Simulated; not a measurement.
# Ba2Bi3: a Bi atom hops into a vacancy

Aim: the barrier for Bi1 to jump 3.44 Å into the empty Bi site beside it, in a 1×2×1 supercell of Ba2Bi3 with one Bi atom removed. The band relaxes its own ends first.

All numbers below are computed with an electronic-structure code (DFT PBE, plane waves, PAW, scalar-relativistic, no spin polarisation).

### Step 1. The system as given

The cell holds 9 atoms (Ba4Bi5): a = 6.880 Å, b = 9.705 Å, c = 6.880 Å, α = 69.35°, β = 108.44°, γ = 110.65°.

The empty site lies at (-2.45, -2.44, 0.01) Å, and Bi1 starts at (-0.03, 0.00, 0.01) Å. All atoms were shaken by about 0.02 Å to break the symmetry.

Structure file:

```xyz
9
Lattice="-2.4263 4.0227 5.0262 9.7052 0.0000 0.0000 2.4263 4.0227 -5.0262" Properties=species:S:1:pos:R:3 pbc="T T T"
Bi   -0.0256    0.0023    0.0092
Bi    2.3899    5.6431    0.0405
Bi    2.4040    2.4014    0.0014
Ba   -0.0345    4.0352    2.2214
Ba    4.8413    4.0392   -2.2527
Bi    4.8380    0.0005   -0.0115
Bi    7.2496    2.4048    0.0362
Ba    4.8567    4.0243    2.2518
Ba    9.7167    4.0336   -2.2473
```

### Step 2. Relaxing the ends and the band

crystal.atoms is the first end and neb.final_atoms the second, which differs in Bi1 alone.

File input.yaml:

```yaml
crystal:
  lattice:
    - [-2.42630825, 4.022699, 5.02623412]
    - [9.705234, 0.0, -4.8e-07]
    - [2.42630825, 4.022699, -5.02623412]
  atoms:
    - { symbol: Bi, position: [0.00119948, -0.00217736, -0.00063938] }
    - { symbol: Bi, position: [0.70543747, 0.24826297, 0.69737427] }
    - { symbol: Bi, position: [0.29862636, 0.24777234, 0.29834043] }
    - { symbol: Ba, position: [0.72254022, 0.10694225, 0.28057231] }
    - { symbol: Ba, position: [0.27795954, 0.38678347, 0.72615449] }
    - { symbol: Bi, position: [-0.00108341, 0.49792656, 0.00120179] }
    - { symbol: Bi, position: [0.30250272, 0.74878045, 0.29530444] }
    - { symbol: Ba, position: [0.72420265, 0.61242532, 0.27620101] }
    - { symbol: Ba, position: [0.27779609, 0.88940504, 0.72490818] }
kpoints:
  mp_grid: { grid: [2, 2, 2] }
magnetization:
  spin_polarized: false
scf:
  occupations: { method: fermi_dirac, width: 0.1 }
hamiltonian:
  pseudopotentials: { kind: paw }
  xc: pbe
basis:
  ecutwfc: 420
neb:
  images: 3
  relax_end_points: true
  climbing: true
  f_tol: 0.05
  max_iterations: 40
  order_check: false
  final_atoms:
    - { symbol: Bi, position: [-0.30219451, -0.25206405, -0.30390208] }
    - { symbol: Bi, position: [0.70543747, 0.24826297, 0.69737427] }
    - { symbol: Bi, position: [0.29862636, 0.24777234, 0.29834043] }
    - { symbol: Ba, position: [0.72254022, 0.10694225, 0.28057231] }
    - { symbol: Ba, position: [0.27795954, 0.38678347, 0.72615449] }
    - { symbol: Bi, position: [-0.00108341, 0.49792656, 0.00120179] }
    - { symbol: Bi, position: [0.30250272, 0.74878045, 0.29530444] }
    - { symbol: Ba, position: [0.72420265, 0.61242532, 0.27620101] }
    - { symbol: Ba, position: [0.27779609, 0.88940504, 0.72490818] }
```

Command:

```console
$ dft run input.yaml --threads 4 --pin off --max-ram 8192MiB --backend cpu --events-out ev --progress --plain --runs-dir out
```

The log of the run (excerpt; [...] marks lines left out):

```text
Warning: neb: disabling space-group detection — the band's intermediate images generally break the endpoint symmetry, so no spatial operation reduces the k-mesh or symmetrises the density, except that a semilocal band can use its path's symmetry ahead of convergence; time reversal is [...]
Warning: RAYON_NUM_THREADS=4 ignored (pool sized by the plan → 4); use --threads N
[...]
Pseudopotentials: kind: paw
Pseudopotential: Bi, paw, valence charge 15, recommended cutoff 420 eV (normal), Bi.paw
Pseudopotential: Ba, paw, valence charge 10, recommended cutoff 420 eV (normal), Ba.paw
Functional definition: PBE
[...]
parallel-image band execution: 2 concurrent image workers
NEB image 0
Crystal: 9 atoms, lattice volume = 392.461 Å³
Basis set: ecut = 420 eV, 7683 PW (Γ), exchange–correlation on 96×144×96 points (8 copies of the dense FFT grid, shifted against one another)
Bands: 69, of which v1, the nominal top of the filled ones, is band 58 counted from 1 (57 counted from 0)
Symmetry: 1 space group operations
k-points: 8
[...]
SCF iter   1: F=—  HF=-85787.775026 eV  |F-HF|=—  |Δ(HF+E_count)|=         —  Δρ=1.79e-3  dr2=4.65e-2  ethr=1.77e-3  ⟨swp⟩=10.6  Hψ=2654  notcnv=0
[...]
NSCF: frozen V_eff on 8 k-points
NEB image 4
[...]
NSCF: frozen V_eff on 8 k-points
NEB end point (image 0): max|allowed force component| = 3.004e-1 eV/Å (the criterion of neb.relax_end_points is 1.000e-2)
NEB end point (image 4): max|allowed force component| = 2.398e-1 eV/Å (the criterion of neb.relax_end_points is 1.000e-2)
NEB image 0, for its relaxation
[...]
NEB image 0, for its relaxation
[...]
NEB image 0, for its relaxation
[...]
NEB image 0, for its relaxation
[...]
NEB image 0, for its relaxation
[...]
NEB image 0, for its relaxation
[...]
NEB image 0, for its relaxation
[...]
SCF iter   2: F=—  HF=-85787.873026 eV  |F-HF|=—  |Δ(HF+E_count)|=   2.91e-5  Δρ=2.37e-4  dr2=4.52e-4  ethr=5.83e-7  ⟨swp⟩=2.0  Hψ=1071  notcnv=0
```

### Step 3. The log goes on

Output, continued (excerpt; [...] marks lines left out):

```text
SCF iter   3: F=—  HF=-85787.872895 eV  |F-HF|=—  |Δ(HF+E_count)|=   1.31e-4  Δρ=2.88e-5  dr2=6.16e-6  ethr=3.93e-7  ⟨swp⟩=2.0  Hψ=982  notcnv=0
[...]
NEB image 0
[...]
NSCF: frozen V_eff on 8 k-points
NEB end point (image 0): relaxed in 43 SCF iterations, 0.105873 eV lower, largest move of an atom 0.204 Å; not tested for a saddle point
NEB image 4, for its relaxation
[...]
NEB image 4, for its relaxation
[...]
NEB image 4, for its relaxation
[...]
NEB image 4, for its relaxation
[...]
NEB image 4
[...]
NSCF: frozen V_eff on 8 k-points
NEB end point (image 4): relaxed in 20 SCF iterations, 0.055250 eV lower, largest move of an atom 0.083 Å; not tested for a saddle point
NEB image 1
[...]
NEB image 2
[...]
NEB image 3
[...]
NEB iter   1: max|band force component| = 5.562e-1 eV/Å  barrier→ = 0.3783 eV  barrier← = 0.7877 eV  Δτ_max = 0.1746 Å  (44 SCF iters)
[...]
NEB iter   2: max|band force component| = 2.453e-1 eV/Å  barrier→ = 0.2080 eV  barrier← = 0.6173 eV  CI = image 2  Δτ_max = 0.1395 Å  (25 SCF iters)
NEB image 1
```

### Step 4. The output, continued

Output, continued (excerpt; [...] marks lines left out):

```text
[...]
SCF iter   1: F=—  HF=-85787.868023 eV  |F-HF|=—  |Δ(HF+E_count)|=         —  Δρ=3.87e-3  dr2=1.28e-1  ethr=1.10e-4  ⟨swp⟩=1.1  Hψ=2529  notcnv=0
[...]
NEB image 2
[...]
NEB image 3
[...]
NEB iter   3: max|band force component| = 1.155e-1 eV/Å  barrier→ = 0.1717 eV  barrier← = 0.5810 eV  CI = image 2  Δτ_max = 0.0701 Å  (25 SCF iters)
[...]
NEB iter   5: max|band force component| = 1.060e-1 eV/Å  barrier→ = 0.1642 eV  barrier← = 0.5735 eV  CI = image 2  Δτ_max = 0.0407 Å  (8 SCF iters)
[...]
NEB iter   6: max|band force component| = 2.808e-2 eV/Å  barrier→ = 0.1627 eV  barrier← = 0.5721 eV  CI = image 2  Δτ_max = 0.0000 Å  (20 SCF iters)
SCF converged after 7 iterations
Free energy (F): -85787.710021 eV
[...]
E sigma→0 (E₀):  -85787.655761 eV
Entropy (-TS):   -0.108520 eV (-12.058 meV/atom)
Fermi energy:    7.952456 eV
[...]
--- Forces (eV/Å), atoms counted from 1 ---
[...]
  climbing-image geometry (image 2):
  cell:  # Å, volume = 392.4608 Å³
    - [-2.42630825, 4.022699, 5.02623412]
    - [9.705234, 0.0, -4.8e-7]
    - [2.42630825, 4.022699, -5.02623412]
  atoms:
    - { symbol: Bi, position: [-0.1412393181081665, -0.1110497346218563, -0.14533339581698637] }
    - { symbol: Bi, position: [0.708374299661453, 0.22295657284114664, 0.7027225345923895] }
    - { symbol: Bi, position: [0.3117313802175241, 0.2561457800210686, 0.30438391444556445] }
    - { symbol: Ba, position: [0.7379264201965281, 0.11469068840477177, 0.26330833886332705] }
    - { symbol: Ba, position: [0.27116300740181853, 0.37370920759762755, 0.7316929831001311] }
    - { symbol: Bi, position: [-0.018938465204281912, 0.5148524591930396, -0.011055498686102967] }
    - { symbol: Bi, position: [0.26729505245389795, 0.7578179128703293, 0.26221255400006527] }
    - { symbol: Ba, position: [0.7228428953915251, 0.606633743484899, 0.32757707252467094] }
    - { symbol: Ba, position: [0.2983288529897009, 0.8754210652089743, 0.7122776869769406] }
```

Run time: 2.1 min. Hardware: 4 threads of Intel Xeon Platinum 8259CL at 2.50GHz (Skylake/Cascade Lake), shared host; peak memory 1.5 GiB.

### Step 5. Images and barrier

The 3 inner images lie between the fixed ends 0 and 4. Energy is taken from image 0, and the path length is the program's own coordinate along the band.

| image | path (Å) | energy (eV) | Bi1 x y z (Å) | band force (eV/Å) |
| --- | --- | --- | --- | --- |
| 0 | 0.000 | 0.0000 | -0.14 0.02 -0.01 | - |
| 1 | 0.864 | 0.0291 | -0.51 -0.68 0.02 | 0.014 |
| 2* | 1.729 | 0.1627 | -1.09 -1.15 0.02 | 0.028 |
| 3 | 2.692 | -0.1572 | -1.91 -1.69 -0.02 | 0.022 |
| 4 | 3.655 | -0.4093 | -2.43 -2.37 0.03 | - |

The star marks the climbing image.

image, energy (eV) and a bar:
```
        0      0.000 #####################
        1      0.029 #######################
        2      0.163 ##############################
        3     -0.157 #############
        4     -0.409
```

The top of the band by iteration:

```csv
iteration,highest image above image 0 (eV),largest band force (eV/Å)
1,0.3783,0.556
2,0.2080,0.245
3,0.1717,0.115
4,0.1670,0.049
5,0.1642,0.106
6,0.1627,0.028
```

The band as a trajectory file:

```xyz
9
Lattice="-2.426 4.023 5.026 9.705 0.000 0.000 2.426 4.023 -5.026" Properties=species:S:1:pos:R:3 pbc="T T T" image=0 dE=0.0000
Bi   -0.139    0.019   -0.013
Bi    2.404    5.661    0.006
Bi    2.416    2.198    0.003
Ba    0.065    3.927    2.259
Ba    4.754    3.934   -2.249
Bi    4.959   -0.005    0.023
Bi    7.256    2.444    0.009
Ba    4.854    4.209    2.184
Ba    9.667    4.199   -2.173
9
Lattice="-2.426 4.023 5.026 9.705 0.000 0.000 2.426 4.023 -5.026" Properties=species:S:1:pos:R:3 pbc="T T T" image=1 dE=0.0291
Bi   -0.514   -0.676    0.021
Bi    2.331    5.643   -0.001
Bi    2.375    2.345    0.076
Ba   -0.045    4.020    2.347
Ba    4.699    3.910   -2.296
Bi    4.917    0.201    0.006
Bi    7.398    2.241   -0.042
Ba    4.879    4.101    2.087
Ba    9.591    4.189   -2.150
9
Lattice="-2.426 4.023 5.026 9.705 0.000 0.000 2.426 4.023 -5.026" Properties=species:S:1:pos:R:3 pbc="T T T" image=2 dE=0.1627
Bi   -1.088   -1.153    0.021
Bi    2.150    5.676    0.028
Bi    2.468    2.478    0.037
Ba   -0.038    4.028    2.386
Ba    4.744    4.034   -2.315
Bi    5.016   -0.121   -0.040
Bi    7.342    2.130    0.026
Ba    4.928    4.226    1.987
Ba    9.501    4.065   -2.081
9
Lattice="-2.426 4.023 5.026 9.705 0.000 0.000 2.426 4.023 -5.026" Properties=species:S:1:pos:R:3 pbc="T T T" image=3 dE=-0.1572
Bi   -1.908   -1.688   -0.018
Bi    2.260    5.660    0.024
Bi    2.407    2.475    0.019
Ba   -0.029    4.016    2.347
Ba    4.869    4.052   -2.218
Bi    4.991   -0.152   -0.034
Bi    7.355    2.149    0.021
Ba    4.932    4.188    1.998
Ba    9.541    4.054   -2.092
9
Lattice="-2.426 4.023 5.026 9.705 0.000 0.000 2.426 4.023 -5.026" Properties=species:S:1:pos:R:3 pbc="T T T" image=4 dE=-0.4093
Bi   -2.434   -2.368    0.032
Bi    2.399    5.680   -0.022
Bi    2.398    2.366   -0.021
Ba    0.038    4.024    2.247
Ba    4.861    4.023   -2.174
Bi    4.833    0.004    0.006
Bi    7.273    2.368    0.032
Ba    4.809    4.023    2.186
Ba    9.635    4.024   -2.238
```

### Step 6. Results

```
                    quantity                                                                   value
      relaxation of the ends  0.106 eV lower, moves up to 0.20 Å; 0.055 eV lower, moves up to 0.08 Å
            barrier forwards                                                                 0.16 eV
           barrier backwards                                                                 0.57 eV
second end relative to first                                                               -0.409 eV
               highest image                                                   2 of 0 to 4, climbing
             band iterations                                                                       6
```

In words: The barrier from the first end is 0.16 eV, 6 times kT at 300 K. The second end lies 0.41 eV below the first, so the ends are not equivalent, and the barrier differs by direction (0.16 forwards, 0.57 eV back). The input switches the test of curvatures off, so the top was not shown to be a first-order saddle. In 9 atoms the vacancy feels its images, and neither cell size nor mesh was tested. The k-mesh is coarse for this cell.
